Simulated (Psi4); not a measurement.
# BBrCl2 (bromodichloroborane) at PBE/cc-pVDZ

Aim: the vertical ionisation energy of BBrCl2 (bromodichloroborane) at PBE/cc-pVDZ, from 2 runs. 

Program for the calculation: Psi4 1.11.

1 further run of the same task is left out (set aside as unsound or not needed).

### Step 1. Starting point

The species is BBrCl2 (4 atoms), meant as a singlet with charge 0. SMILES: `ClB(Cl)Br`. The coordinates come from a PBE0-D4/def2-TZVP relaxation.

Bond lengths: Cl1–B2 1.735 Å, B2–Cl3 1.735 Å, B2–Br4 1.901 Å. Angles: Cl1–B2–Cl3 120.1°, Cl1–B2–Br4 119.9°, Cl3–B2–Br4 119.9°.

### Step 2. Energy and forces at PBE/cc-pVDZ

calc.dat

```
memory 1600 MB

molecule molecule1 {
  Cl     1.10000958     1.25855760     2.85499823
  B      0.07029781    -0.07199857     0.04176295
  Cl     0.83960532    -3.17322811    -0.69088387
  Br    -1.90503291     1.87290756    -2.24423875
  units au
  symmetry c1
  no_reorient
  no_com
}

set puream true
set e_convergence 1e-09
set d_convergence 1e-08
set scf_type pk
set dft_radial_points 99
set dft_spherical_points 590

gradient("pbe/cc-pVDZ")
print_variables()
```

Started as:

```bash
$ psi4 -n 1 calc.dat calc.out
```

calc.out:

```text
[...]
  Running in c1 symmetry.
[...]
  Nuclear repulsion =  351.409228964059366
[...]
  Multiplicity = 1
[...]
  Nalpha       = 37
  Nbeta        = 37
[...]
    Number of basis functions: 77
[...]
   @RKS iter   1: -3518.51234006131426   -1.04795e+00   8.81275e-03 DIIS/ADIIS
[...]
   @RKS iter  11: -3518.70409124502839   -1.36424e-12   4.29037e-09 DIIS
[...]
    Orbital Energies [Eh]
    ---------------------
    Doubly Occupied:
       1A   -481.044893     2A   -100.699439     3A   -100.699422
       4A    -61.856307     5A    -55.770590     6A    -55.768606
       7A    -55.767707     8A     -9.201214     9A     -9.201157
      10A     -8.442677    11A     -7.023134    12A     -7.023116
      13A     -7.017087    14A     -7.017069    15A     -7.014487
      16A     -7.014469    17A     -6.648233    18A     -6.317729
      19A     -6.310296    20A     -6.307377    21A     -2.516816
      22A     -2.515112    23A     -2.513014    24A     -2.507431
      25A     -2.507267    26A     -0.811909    27A     -0.773960
      28A     -0.732461    29A     -0.475808    30A     -0.409488
      31A     -0.397279    32A     -0.361932    33A     -0.307702
      34A     -0.304327    35A     -0.299980    36A     -0.285073
[...]
  @RKS Final Energy: -3518.70409124502839
   => Energetics <=
    Nuclear Repulsion Energy =            351.4092289640593663
    One-Electron Energy =               -5585.9225670141477167
    Two-Electron Energy =                1866.9055266256070809
    DFT Exchange-Correlation Energy =    -151.0962798205472097
    Empirical Dispersion Energy =           0.0000000000000000
    VV10 Nonlocal Energy =                  0.0000000000000000
    Total Energy =                      -3518.7040912450283940
[...]
 Multipole Moments:
 ------------------------------------------------------------------------------------
     Multipole            Electronic (a.u.)      Nuclear  (a.u.)        Total (a.u.)
 ------------------------------------------------------------------------------------
 L = 1.  Multiply by 2.5417464519 to convert [e a0] to [Debye]
 Dipole X            :         33.3484202          -33.3512095           -0.0027893
 Dipole Y            :        -32.6395017           32.6423731            0.0028714
 Dipole Z            :         41.5465359          -41.5495974           -0.0030614
 Magnitude           :                                                    0.0050396
[...]
  -Total Gradient:
     Atom            X                  Y                   Z
    ------   -----------------  -----------------  -----------------
       1       -0.004026511265    -0.005202756031    -0.011015542682
       2        0.002727797588    -0.002671656514     0.003202919450
       3       -0.002999389558     0.012102066282     0.002849050156
       4        0.004305406399    -0.004234797622     0.004971977437
[...]
```

Run time: 90 s. Hardware: 1 thread of Intel Xeon Platinum 8488C (Sapphire Rapids), shared host; peak memory 0.93 GiB.

### Step 3. The doublet cation: the energy at UPBE/cc-pVDZ

calc.dat

```
memory 1600 MB

molecule mol {
  1 2
  Cl     0.582100     0.666000     1.510800
  B      0.037200    -0.038100     0.022100
  Cl     0.444300    -1.679200    -0.365600
  Br    -1.008100     0.991100    -1.187600
  symmetry c1
  no_reorient
  no_com
}

set {
  reference uks
  puream true
  e_convergence 1e-09
  d_convergence 1e-08
  scf_type pk
  dft_radial_points 99
  dft_spherical_points 590
  maxiter 200
}

e, wfn = energy("pbe/cc-pVDZ", return_wfn=True)
oeprop(wfn, "MULLIKEN_CHARGES", "LOWDIN_CHARGES", "WIBERG_LOWDIN_INDICES", title="PBE")
```

Started as:

```bash
$ psi4 calc.dat calc.out -n 1
```

calc.out:

```text
[...]
  Running in c1 symmetry.
[...]
  Nuclear repulsion =  351.409229119585689
[...]
  Multiplicity = 2
[...]
  Nalpha       = 37
  Nbeta        = 36
[...]
    Number of basis functions: 77
[...]
   @UKS iter   1: -3518.19158413463902   -7.27193e-01   7.79240e-03 DIIS/ADIIS
[...]
   @UKS iter  15: -3518.32363812602489    4.54747e-13   4.37036e-09 DIIS
[...]
   @S^2 Observed:                7.512451148E-01
[...]
    Orbital Energies [Eh]
    ---------------------
    Alpha Occupied:
       1A   -481.316891     2A   -100.946775     3A   -100.946772
       4A    -62.127075     5A    -56.041509     6A    -56.040596
       7A    -56.038212     8A     -9.446472     9A     -9.446418
      10A     -8.713375    11A     -7.267065    12A     -7.267064
      13A     -7.264730    14A     -7.264726    15A     -7.260277
      16A     -7.260276    17A     -6.876076    18A     -6.586048
      19A     -6.585184    20A     -6.576532    21A     -2.787554
      22A     -2.787294    23A     -2.780831    24A     -2.780096
      25A     -2.778290    26A     -1.050127    27A     -1.011261
      28A     -0.991758    29A     -0.706888    30A     -0.640739
      31A     -0.636685    32A     -0.586698    33A     -0.548998
      34A     -0.545109    35A     -0.531397    36A     -0.523563
[...]
  @UKS Final Energy: -3518.32363812602489
   => Energetics <=
    Nuclear Repulsion Energy =            351.4092291195856887
    One-Electron Energy =               -5567.3682255821731815
    Two-Electron Energy =                1848.3757741688441456
    DFT Exchange-Correlation Energy =    -150.7404158322813146
    Empirical Dispersion Energy =           0.0000000000000000
    VV10 Nonlocal Energy =                  0.0000000000000000
    Total Energy =                      -3518.3236381260248891
[...]
 Multipole Moments:
 ------------------------------------------------------------------------------------
     Multipole            Electronic (a.u.)      Nuclear  (a.u.)        Total (a.u.)
 ------------------------------------------------------------------------------------
 L = 1.  Multiply by 2.5417464519 to convert [e a0] to [Debye]
 Dipole X            :         33.0569921          -33.3512095           -0.2942174
 Dipole Y            :        -32.3553274           32.6423732            0.2870458
 Dipole Z            :         41.1692494          -41.5495973           -0.3803479
 Magnitude           :                                                    0.5600211
[...]
  Mulliken Charges: (a.u.)
   Center  Symbol    Alpha    Beta     Spin     Total
       1    CL     8.50489  8.22915  0.27574  0.26596
       2     B     2.44026  2.50218 -0.06192  0.05756
       3    CL     8.50496  8.22911  0.27586  0.26593
       4    BR    17.54989 17.03956  0.51033  0.41054
   Total alpha = 37.00000, Total beta = 36.00000, Total charge =  1.00000
  Lowdin Charges: (a.u.)
   Center  Symbol    Alpha    Beta     Spin     Total
       1    CL     8.35256  8.08081  0.27176  0.56663
       2     B     2.89449  2.93462 -0.04013 -0.82911
[...]
```

Run time: 28 s. Hardware: 1 thread of Intel Xeon Platinum 8488C (Sapphire Rapids), shared host; peak memory 0.93 GiB.

### Step 4. Outcome

At PBE/cc-pVDZ:

| quantity | value |
| --- | --- |
| singlet BBrCl2: total energy | -3518.70409 Eh |
| singlet BBrCl2: dipole moment | 0.01 D |
| singlet BBrCl2: HOMO energy | -7.17 eV |
| singlet BBrCl2: LUMO energy | -2.49 eV |
| singlet BBrCl2: HOMO–LUMO gap | 4.69 eV |
| singlet BBrCl2: largest force on an atom | 0.660 eV/Å |
| doublet cation: total energy | -3518.32364 Eh |
| doublet cation: HOMO energy (highest over α and β) | -14.06 eV |
| doublet cation: LUMO energy (lowest over α and β) | -13.48 eV |
| doublet cation: ⟨S²⟩ | 0.751 |
| vertical ionisation energy (to the doublet cation) | 10.353 eV |

In words: Removing an electron at fixed nuclei costs 10.35 eV (999 kJ/mol). The largest force (singlet BBrCl2) is 0.66 eV/Å: the shape isn't a stationary point for this species at this level. The negative HOMO energy of the first species, 7.17 eV, lies 3.18 eV below that difference.
